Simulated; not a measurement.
# Ga2AsP: further runs on a relaxed guess

Aim: for this structure of Ga2AsP, see whether it has a gap, which orbitals make up the states near it and how charge is shared, tighten the relaxation and compute its phonons.

Computed with an electronic-structure code (DFT PBE, scalar-relativistic, plane waves, PAW, unless a step's input says otherwise).

2 further runs of the same task are left out: 1 that didn't finish, 1 set aside as unsound or not needed.

## 1. The starting structure

It takes space group P3m1 (No. 156, trigonal). Conventional cell: a = 3.963 Å, b = 3.963 Å, c = 6.534 Å, α = 90.00°, β = 90.00°, γ = 120.00°. Around Ga (site symmetry 3m) lie 3 P at 2.41 Å and 1 As at 2.49 Å. Around Ga (site symmetry 3m) lie 1 P at 2.40 Å and 3 As at 2.45 Å. P (site symmetry 3m) is surrounded by 4 Ga at 2.40 to 2.41 Å. As (site symmetry 3m) has 4 Ga at 2.45 to 2.49 Å as nearest neighbours.

Coordinates:

```xyz
4
Lattice="3.9632 0.0000 0.0000 -1.9816 3.4322 0.0000 0.0000 0.0000 6.5343" Properties=species:S:1:pos:R:3 pbc="T T T"
Ga    1.9816    1.1441    6.4838
Ga    0.0000    0.0000    3.3190
P     0.0000    0.0000    5.7141
As    1.9816    1.1441    2.4393
```

It is the end of an earlier relaxation with the same method, from a generated guess; it is a trial structure. At a tolerance of 0.02 Å it has space group P3m1 (No. 156); it has 22.22 Å³/atom, an uncorrected energy of -0.37 eV/atom over the elements.

## 2. Static run: bands, density of states and charges

Input file input.yaml:

```yaml
crystal:
  lattice:
    - [3.9631537596, 0.0, 0.0]
    - [-1.9815768798, 3.432191835, 0.0]
    - [0.0, 0.0, 6.5343026]
  atoms:
    - { symbol: Ga, position: [0.6666666667, 0.3333333333, 0.992276] }
    - { symbol: Ga, position: [0.0, 0.0, 0.507931] }
    - { symbol: P, position: [0.0, 0.0, 0.874481] }
    - { symbol: As, position: [0.6666666667, 0.3333333333, 0.373313] }
basis:
  ecutwfc: 420
kpoints:
  mp_grid: { grid: [12, 12, 4] }
  band_path:
    path:
      - [[0.0, 0.0, 0.0], [0.5, 0.0, 0.0], [0.33333333, 0.33333333, 0.0], [0.0, 0.0, 0.0], [0.0, 0.0, 0.5], [0.5, 0.0, 0.5], [0.33333333, 0.33333333, 0.5], [0.0, 0.0, 0.5]]
      - [[0.5, 0.0, 0.5], [0.5, 0.0, 0.0]]
      - [[0.33333333, 0.33333333, 0.5], [0.33333333, 0.33333333, 0.0]]
    npoints: 14
hamiltonian:
  xc: pbe
scf:
  occupations: { method: gaussian, width: 0.02 }
  n_extra_bands: 10
output:
  forces: true
  stress: true
  eigenvalues: true
  populations: true
  dos: { projected: true, de: 0.02, nscf_kmesh: { grid: [18, 18, 6] } }
  bader: true
```

Run with:

```console
$ dft run input.yaml --threads 1 --pin off --max-ram 3072MiB --backend cpu --events-out ev --progress --plain --runs-dir out
```

What it wrote:

```text
Warning: RAYON_NUM_THREADS=1 ignored (pool sized by the plan → 1); use --threads N
scf.n_extra_bands = 10 over 23 filled bands (N_el = 46.0): the run solves 33 bands
Engine: dft, aarch64-unknown-linux-gnu
Pseudopotentials: kind: paw
Pseudopotential: Ga, paw, valence charge 13, recommended cutoff 420 eV (normal), Ga.paw
Pseudopotential: P, paw, valence charge 5, recommended cutoff 420 eV (normal), P.paw
Pseudopotential: As, paw, valence charge 15, recommended cutoff 420 eV (normal), As.paw
Functional definition: PBE
  parameter kappa = 0.804
  parameter beta = 0.06672455060314922
  exchange = pbe_x(kappa = kappa, mu = beta*pi^2/3)
  correlation = pbe_c(beta = beta)
Crystal: 4 atoms, lattice volume = 88.882 Å³
Basis set: ecut = 420 eV, 1761 PW (Γ), exchange–correlation on 54×54×90 points (8 copies of the dense FFT grid, shifted against one another)
Bands: 33, of which v1, the nominal top of the filled ones, is band 23 counted from 1 (22 counted from 0)
Symmetry: 6 space group operations
Space group: P3m1 (ITA 156), of the structure as read, at distance tolerance 4.5e-5 Å
k-points: 69 of 576 (time reversal used)
Non-local potential: Ga, projectors of the file, l = 0: 2, l = 1: 2, l = 2: 3, l = 3: 1
Non-local potential: P, projectors of the file, l = 0: 2, l = 1: 2, l = 2: 2
Non-local potential: As, projectors of the file, l = 0: 2, l = 1: 2, l = 2: 3, l = 3: 1
PAW form: soft (Blöchl's): semilocal exchange-correlation on the pseudo side does not see the compensation charge
PAW one-centre angular grid: Ga, 590 points (default); XC on 64 Gauss nodes
PAW one-centre angular grid: P, 110 points (default); XC on 64 Gauss nodes
PAW one-centre angular grid: As, 590 points (default); XC on 64 Gauss nodes
Initial density: superposition of atomic densities (neutral atoms: chi_scale 0, normalization atom), corrected by the library's trained network
Initial wavefunctions: pseudopotential atomic-orbital guess
Functional: x = pbe(κ = 0.804, μ = 0.2195149727645171), c = pbe(β = 0.06672455060314922)
SCF iter   1: F=—  HF=-13179.337538 eV  |F-HF|=—  |Δ(HF+E_count)|=         —  Δρ=1.59e-3  dr2=3.40e-3  ethr=1.77e-3  ⟨swp⟩=7.0  Hψ=10987  notcnv=0  defer=4
preconditioner: auto → Resta (q_TF=auto, 2.445 Å⁻¹)  ε∞=3.1  [insulator: Δε(μ)=0.717 eV  Ē_g=16.173 eV  σ=0.020 eV  W_gap=1.00  n_scr=22 (ndim 8)  ℏωp=23.6 eV  f_vac=0.054  D(μ)=0.00/eV (n_scr^D=0)  ε∞_Penn≈3.1]
SCF iter   2: F=—  HF=-13179.335572 eV  |F-HF|=—  |Δ(HF+E_count)|=   1.97e-3  Δρ=9.97e-4  dr2=7.94e-4  ethr=7.40e-6  ⟨swp⟩=2.5  Hψ=4564  notcnv=0  defer=253
SCF iter   3: F=—  HF=-13179.335356 eV  |F-HF|=—  |Δ(HF+E_count)|=   2.17e-4  Δρ=3.94e-4  dr2=2.25e-4  ethr=1.73e-6  ⟨swp⟩=2.0  Hψ=3043  notcnv=0  defer=253
SCF iter   4: F=—  HF=-13179.335415 eV  |F-HF|=—  |Δ(HF+E_count)|=   5.94e-5  Δρ=2.10e-4  dr2=6.94e-5  ethr=4.88e-7  ⟨swp⟩=2.0  Hψ=2206  notcnv=0  defer=253
SCF iter   5: F=—  HF=-13179.335451 eV  |F-HF|=—  |Δ(HF+E_count)|=   3.58e-5  Δρ=9.37e-5  dr2=7.61e-6  ethr=1.51e-7  ⟨swp⟩=2.0  Hψ=2576  notcnv=0  defer=253
SCF iter   6: F=—  HF=-13179.335454 eV  |F-HF|=—  |Δ(HF+E_count)|=   3.63e-6  Δρ=3.25e-5  dr2=8.40e-7  ethr=1.65e-8  ⟨swp⟩=2.0  Hψ=3266  notcnv=0  defer=253
SCF iter   7: F=-13179.335454 eV  HF=-13179.335454 eV  |F-HF|=1.18e-7  |Δ(HF+E_count)|=   1.06e-7  Δρ=8.08e-6  dr2=9.41e-8  ethr=2.17e-10  ⟨swp⟩=8.8  Hψ=12854  notcnv=0
SCF 1 converged in 7 iterations: F = -13179.335454 eV  dr2 = 9.41e-8
NSCF: frozen V_eff on 129 k-points
NSCF: frozen V_eff on 202 k-points
SCF converged after 7 iterations
Free energy (F): -13179.335454 eV
Harris-Foulkes:  -13179.335454 eV  (|F-HF|=1.18e-7)
Internal energy: -13179.335454 eV  (E = F + TS)
E sigma→0 (E₀):  -13179.335454 eV
Fermi energy:    7.724689 eV
--- Per-component energies (eV) ---
  E_band       = -390.894585
  E_kinetic    = 403.556455
  E_local      = -6467.747915  (includes V_loc(G=0)·N_el)
  E_nonlocal   = 213.136765
  E_hartree    = 3157.393494
  E_xc         = -278.078898
  E_vxc        = -254.980003  (∫ρ·V_xc dr)
  E_paw        = -6383.209526  (= ΣΔE_a)
  E_vpaw       = -599.642282  (= ΣTr[D̂ρ^β])
  E_aug_tail   = -0.000218  (compensation charges beyond the density's cutoff)
  E_ewald      = -3824.385612
  E_smearing   = -0.000000  (= −TS)
  E_closure    = -0.000000  (closes the sum)
  Σ components = -13179.335454   (vs F -13179.335454, Δ=0.00e0)
--- Forces (eV/Å), atoms counted from 1 ---
  atom   1  Ga     0.00000000    -0.00000000     0.00325695
  atom   2  Ga     0.00000000     0.00000000    -0.00712317
  atom   3  P      0.00000000     0.00000000    -0.00152241
  atom   4  As     0.00000000    -0.00000000     0.00540298
  max |Σ_I F_I| component: 1.43e-5 eV/Å
--- Stress (GPa, compression-positive) ---
        0.035977       0.000000       0.000000
        0.000000       0.035977      -0.000000
        0.000000      -0.000000       0.046692
  P = ⅓ Tr σ = 0.0395 GPa (0.395 kbar)
--- Band table (eV; the first three rows and the last of 69) ---
  k-point 0: bands = ["-27.6891", "-27.6842", "-27.6842", "-27.6740", "-27.6740", "-7.5524", "-7.4999", "-7.4999", "-7.4349", "-7.4349", "-7.3707", "-7.3314", "-7.3314", "-7.2618", "-7.2618", "-5.1712", "-3.3706", "0.7375", "6.0053", "6.0053", "7.0857", "7.3670", "7.3670", "8.0820", "8.2713", "10.8229", "10.8229", "11.2478", "12.7064", "12.7064", "14.9822", "15.2220", "15.2220"]
  k-point 1: bands = ["-27.6891", "-27.6842", "-27.6842", "-27.6740", "-27.6740", "-7.5494", "-7.4998", "-7.4998", "-7.4351", "-7.4351", "-7.3748", "-7.3312", "-7.3312", "-7.2619", "-7.2619", "-4.9946", "-3.7672", "1.4874", "5.3209", "6.1173", "6.1173", "7.1733", "7.1733", "8.3678", "9.3224", "11.0274", "11.0274", "11.3401", "12.3547", "12.3547", "15.1935", "15.3791", "15.7594"]
  k-point 2: bands = ["-27.6891", "-27.6842", "-27.6842", "-27.6740", "-27.6740", "-7.5463", "-7.4998", "-7.4998", "-7.4353", "-7.4353", "-7.3791", "-7.3311", "-7.3311", "-7.2620", "-7.2620", "-4.5984", "-4.3458", "3.0655", "3.3517", "6.2824", "6.2824", "6.9318", "6.9318", "8.6998", "9.2090", "11.3837", "11.3837", "11.8711", "11.8711", "12.8276", "13.3736", "16.1320", "16.1999"]
  k-point 68: bands = ["-27.6882", "-27.6845", "-27.6842", "-27.6734", "-27.6734", "-7.5689", "-7.5174", "-7.4800", "-7.4393", "-7.4343", "-7.3918", "-7.3181", "-7.3104", "-7.2676", "-7.2671", "-2.8932", "-2.6149", "0.6226", "0.8322", "3.4059", "3.7066", "5.4699", "5.7433", "9.3482", "9.6301", "12.0101", "12.1004", "12.9187", "13.9161", "14.8234", "14.8915", "15.2454", "15.6353"]
--- Löwdin populations: 4 sites ---
  site symbol       q [e]
     0     Ga     12.9244
     1     Ga     12.9444
     2      P      5.0126
     3     As     15.0270
  spilling = 0.001990 (of n_electrons = 46.000000)
--- Bader charges: 4 sites ---
  site symbol  charge [e]  shift [e]
     0     Ga      0.8087     0.0004
     1     Ga      0.7214     0.0006
     2      P     -0.8325     0.0007
     3     As     -0.6976     0.0004
  estimated error of the sums over rays = 4.5e-4 e
```

Wall time 2 min (1 thread of Arm Neoverse V2, shared host); peak memory 0.58 GiB.

Site by site:

| atom | Löwdin electrons | Bader charge (e) | Bader volume (Å³) |
| --- | --- | --- | --- |
| Ga1 | 12.92 | +0.81 | 16.6 |
| Ga2 | 12.94 | +0.72 | 16.8 |
| P3 | 5.01 | -0.83 | 27.1 |
| As4 | 15.03 | -0.70 | 28.4 |

From bands.tsv, the levels nearest the gap at the path's corners, in eV from the valence-band top:

```tsv
point	band 20	band 21	band 22	band 23	band 24	band 25	band 26	band 27
Γ	-1.36	-0.28	0.00	0.00	0.71	0.91	3.46	3.46
M	-4.07	-2.74	-2.41	-1.20	1.34	2.41	3.71	4.50
K	-4.50	-3.10	-2.99	-2.79	2.23	4.39	4.70	6.27
Γ	-1.36	-0.28	0.00	0.00	0.71	0.91	3.46	3.46
A	-1.08	-1.08	-0.44	-0.44	1.33	1.84	4.02	4.02
L	-2.34	-2.33	-2.06	-1.85	1.24	1.48	2.76	3.12
H	-3.96	-3.66	-1.90	-1.62	1.98	2.26	4.64	4.73
A	-1.08	-1.08	-0.44	-0.44	1.33	1.84	4.02	4.02
L	-2.34	-2.33	-2.06	-1.85	1.24	1.48	2.76	3.12
M	-4.07	-2.74	-2.41	-1.20	1.34	2.41	3.71	4.50
H	-3.96	-3.66	-1.90	-1.62	1.98	2.26	4.64	4.73
K	-4.50	-3.10	-2.99	-2.79	2.23	4.39	4.70	6.27
```

Highest filled and lowest empty level along the path:

```
distance (1/Å)  highest filled (eV)  lowest empty (eV)
          0.00                 0.00               0.71
          0.26                -0.27               1.73
          0.52                -0.80               1.65
          0.78                -1.15               1.38
          0.99                -1.32               1.50
          1.14                -1.96               2.54
          1.29                -2.57               2.42
          1.44                -2.79               2.23
          1.75                -2.03               2.81
          2.05                -0.93               2.53
          2.35                -0.11               1.30
          2.57                -0.02               0.81
          2.71                -0.15               0.95
          2.84                -0.33               1.17
          2.98                -0.44               1.33
          3.24                -0.79               2.17
          3.50                -1.41               1.79
          3.77                -1.79               1.31
          3.97                -1.86               1.34
          4.12                -1.78               1.75
          4.27                -1.67               1.95
          4.43                -1.62               1.98
          4.73                -1.90               2.20
          5.03                -1.61               2.65
          5.33                -0.58               1.80
          5.52                -1.83               1.21
          5.65                -1.61               1.19
          5.79                -1.35               1.40
          5.93                -1.21               1.35
          6.03                -1.71               2.10
          6.17                -2.22               2.90
          6.31                -2.76               2.48
          6.44                -2.79               2.23
```

States per cell in windows of 1 eV, from dos.tsv and pdos.tsv (zero at the valence-band top):

```csv
from,to,total,Ga 4s,Ga 4p,P 3p,As 4p
-6,-5,1.13,0.40,0.10,0.25,0.24
-5,-4,0.77,0.14,0.17,0.23,0.15
-4,-3,1.95,0.12,0.63,0.61,0.51
-3,-2,2.83,0.08,0.86,1.03,0.78
-2,-1,2.71,0.04,0.72,0.83,1.07
-1,0,0.63,0.00,0.12,0.15,0.34
0,1,0.00,0.00,0.00,0.00,0.00
1,2,1.21,0.32,0.35,0.18,0.09
2,3,2.37,0.56,0.66,0.34,0.33
3,4,2.50,0.26,1.11,0.31,0.30
4,5,2.66,0.15,1.34,0.30,0.32
5,6,2.32,0.09,1.11,0.24,0.27
```

A further 36 or so states lie below the table's range.

## 3. Changing settings: symmetry.detect false, xc rpbe, ecutwfc left out

Input file input.yaml:

```yaml
crystal:
  lattice:
    - [3.9631537596, 0.0, 0.0]
    - [-1.9815768798, 3.432191835, 0.0]
    - [0.0, 0.0, 6.5343026]
  atoms:
    - { symbol: Ga, position: [0.6666666667, 0.3333333333, 0.992276] }
    - { symbol: Ga, position: [0.0, 0.0, 0.507931] }
    - { symbol: P, position: [0.0, 0.0, 0.874481] }
    - { symbol: As, position: [0.6666666667, 0.3333333333, 0.373313] }
  symmetry: { detect: false }
kpoints:
  mp_grid: { grid: [12, 12, 4] }
hamiltonian:
  xc: rpbe
scf:
  occupations: { method: gaussian, width: 0.02 }
output:
  forces: true
  eigenvalues: true
  stress: true
```

Run with:

```console
$ dft run input.yaml --threads 1 --pin off --max-ram 3072MiB --backend cpu --events-out ev --progress --plain --runs-dir out
```

What it wrote, cut to the lines that bear on the results:

```text
Warning: RAYON_NUM_THREADS=1 ignored (pool sized by the plan → 1); use --threads N
[...]
[... 4 set-up lines as earlier in the session ...]
Functional definition: RPBE
[...]
Crystal: 4 atoms, lattice volume = 88.882 Å³
Basis set: ecut = 420 eV, 1761 PW (Γ), exchange–correlation on 54×54×90 points (8 copies of the dense FFT grid, shifted against one another)
Bands: 28, of which v1, the nominal top of the filled ones, is band 23 counted from 1 (22 counted from 0)
Symmetry: 1 space group operations
k-points: 292 of 576 (time reversal used)
[...]
SCF iter   1: F=—  HF=-13199.634744 eV  |F-HF|=—  |Δ(HF+E_count)|=         —  Δρ=3.07e-3  dr2=3.71e-3  ethr=1.77e-3  ⟨swp⟩=6.7  Hψ=36312  notcnv=0
[...]
SCF iter   7: F=-13199.632130 eV  HF=-13199.632129 eV  |F-HF|=1.74e-7  |Δ(HF+E_count)|=   2.83e-6  Δρ=7.65e-6  dr2=9.21e-8  ethr=2.17e-10  ⟨swp⟩=5.4  Hψ=41550  notcnv=0
[...]
SCF converged after 7 iterations
Free energy (F): -13199.632130 eV
[...]
E sigma→0 (E₀):  -13199.632130 eV
Fermi energy:    7.884078 eV
[...]
--- Forces (eV/Å), atoms counted from 1 ---
  atom   1  Ga     0.00000012     0.00000007    -0.00069850
  atom   2  Ga    -0.00000011    -0.00000004     0.00116342
  atom   3  P     -0.00000004    -0.00000003     0.00471137
  atom   4  As     0.00000000     0.00000003    -0.00522731
[...]
--- Stress (GPa, compression-positive) ---
        1.964650       0.000000       0.000000
        0.000000       1.964650      -0.000000
        0.000000      -0.000000       1.940057
  P = ⅓ Tr σ = 1.9565 GPa (19.565 kbar)
--- Band table (eV; the first three rows and the last of 292) ---
[... band rows left out ...]
[...]
```

Wall time 73 s (1 thread of Arm Neoverse V2, shared host); peak memory 0.76 GiB.

| run | ending | energy change | pressure (GPa) | gap (eV) | force (eV/Å) | cycles | time |
| --- | --- | --- | --- | --- | --- | --- | --- |
| step 2 | converged | - | 0.0 | 0.71 | 0.01 | 7 | 2 min |
| variant | converged | not comparable | 2.0 | 0.82 | 0.01 | 7 | 73 s |

A change of functional puts the total energy on another scale; the pressure goes from 0.0 to 2.0 GPa and the gap on the mesh goes from 0.71 to 0.82 eV. At this fixed cell a higher pressure means that this functional prefers a larger volume than the reference.

## 4. Relaxing to 0.001 eV/Å, on the response runs' mesh and smearing

Input file input.yaml:

```yaml
crystal:
  lattice:
    - [3.9631537596, 0.0, 0.0]
    - [-1.9815768798, 3.432191835, 0.0]
    - [0.0, 0.0, 6.5343026]
  atoms:
    - { symbol: Ga, position: [0.6666666667, 0.3333333333, 0.992276] }
    - { symbol: Ga, position: [0.0, 0.0, 0.507931] }
    - { symbol: P, position: [0.0, 0.0, 0.874481] }
    - { symbol: As, position: [0.6666666667, 0.3333333333, 0.373313] }
basis:
  ecutwfc: 420
kpoints:
  mp_grid: { grid: [12, 12, 4] }
hamiltonian:
  xc: pbe
scf:
  occupations: { method: fixed }
output:
  forces: true
  stress: true
  eigenvalues: true
relax:
  adjacent_minimum: "off"
  f_tol: 0.001
  max_steps: 60
  cell: { stress_tol: 0.01 }
```

Run with:

```console
$ dft run input.yaml --threads 1 --pin off --max-ram 3072MiB --backend cpu --events-out ev --progress --plain --runs-dir out
```

What it wrote, cut to the lines that bear on the results:

```text
Warning: RAYON_NUM_THREADS=1 ignored (pool sized by the plan → 1); use --threads N
[...]
[... 5 set-up lines as earlier in the session ...]
[...]
Crystal: 4 atoms, lattice volume = 88.882 Å³
Basis set: ecut = 420 eV, 1761 PW (Γ), exchange–correlation on 54×54×90 points (8 copies of the dense FFT grid, shifted against one another)
Bands: 28, of which v1, the nominal top of the filled ones, is band 23 counted from 1 (22 counted from 0)
[... 2 set-up lines as earlier in the session ...]
k-points: 69 of 576 (time reversal used)
[...]
       -0.000103      -0.000000       0.000000
        0.000000      -0.000103      -0.000000
        0.000000      -0.000000       0.000308
  P = ⅓ Tr σ = 0.0000 GPa (0.000 kbar)
--- Band table (eV; the first three rows and the last of 69) ---
[... band rows left out ...]
[...]
--- Relaxed structure (3 steps of the walk, 3 accepted, 1 SCFs on fresh bases) ---
  F+E_penalty+E_count = -13179.33546598 eV   max|allowed force component| = 1.718e-4 eV/Å   (the final SCF, on the basis selected at the relaxed cell)
  cell:  # Å, volume = 88.9350 Å³
    - [3.9639460125262396, 0.0, 0.0]
    - [-1.9819730062631198, 3.4328779460777525, 5.09658706537491e-20]
    - [9.775700929129547e-33, 9.703024689121536e-20, 6.5356182748062235]
  atoms:
    - { symbol: Ga, position: [0.6666666666666666, 0.33333333333333326, 0.992332455214955] }
    - { symbol: Ga, position: [-2.775862846572611e-17, -6.105700194386495e-21, 0.5078443399746618] }
    - { symbol: P, position: [-2.7756915822269985e-17, -2.6804132821467073e-21, 0.874442956094215] }
    - { symbol: As, position: [0.6666666666666666, 0.33333333333333326, 0.37338124871616873] }
```

It took 73 s on 1 thread of Arm Neoverse V2, shared host; peak memory 0.43 GiB.

Relaxation path:

```csv
step,E - E(step 1) (eV/cell),largest force component (eV/Å),pressure (GPa),volume (Å³)
1,0.0000,0.0071,0.04,88.88
2,0.0000,0.0017,0.01,88.92
3,0.0000,0.0002,0.00,88.94
4,0.0000,0.0002,0.00,88.94
```

Step 1 is the start. Step 4 repeats the geometry before it on a plane-wave basis chosen anew for that cell, so its energy need not be comparable with the rows above.

|  | before | after | change |
| --- | --- | --- | --- |
| a (Å) | 3.963 | 3.964 | 0.0 % |
| b (Å) | 3.963 | 3.964 | 0.0 % |
| c (Å) | 6.534 | 6.536 | 0.0 % |
| volume (Å³/atom) | 22.22 | 22.23 | +0.1 % |
| shortest distance (Å) | 2.395 | 2.396 | 0.0 % |
| space group (0.01 Å) | P3m1 | P3m1 | same |

The run keeps the 6 symmetry operations of the start, so it could not have lowered the symmetry.

[end of part 1 of 2]
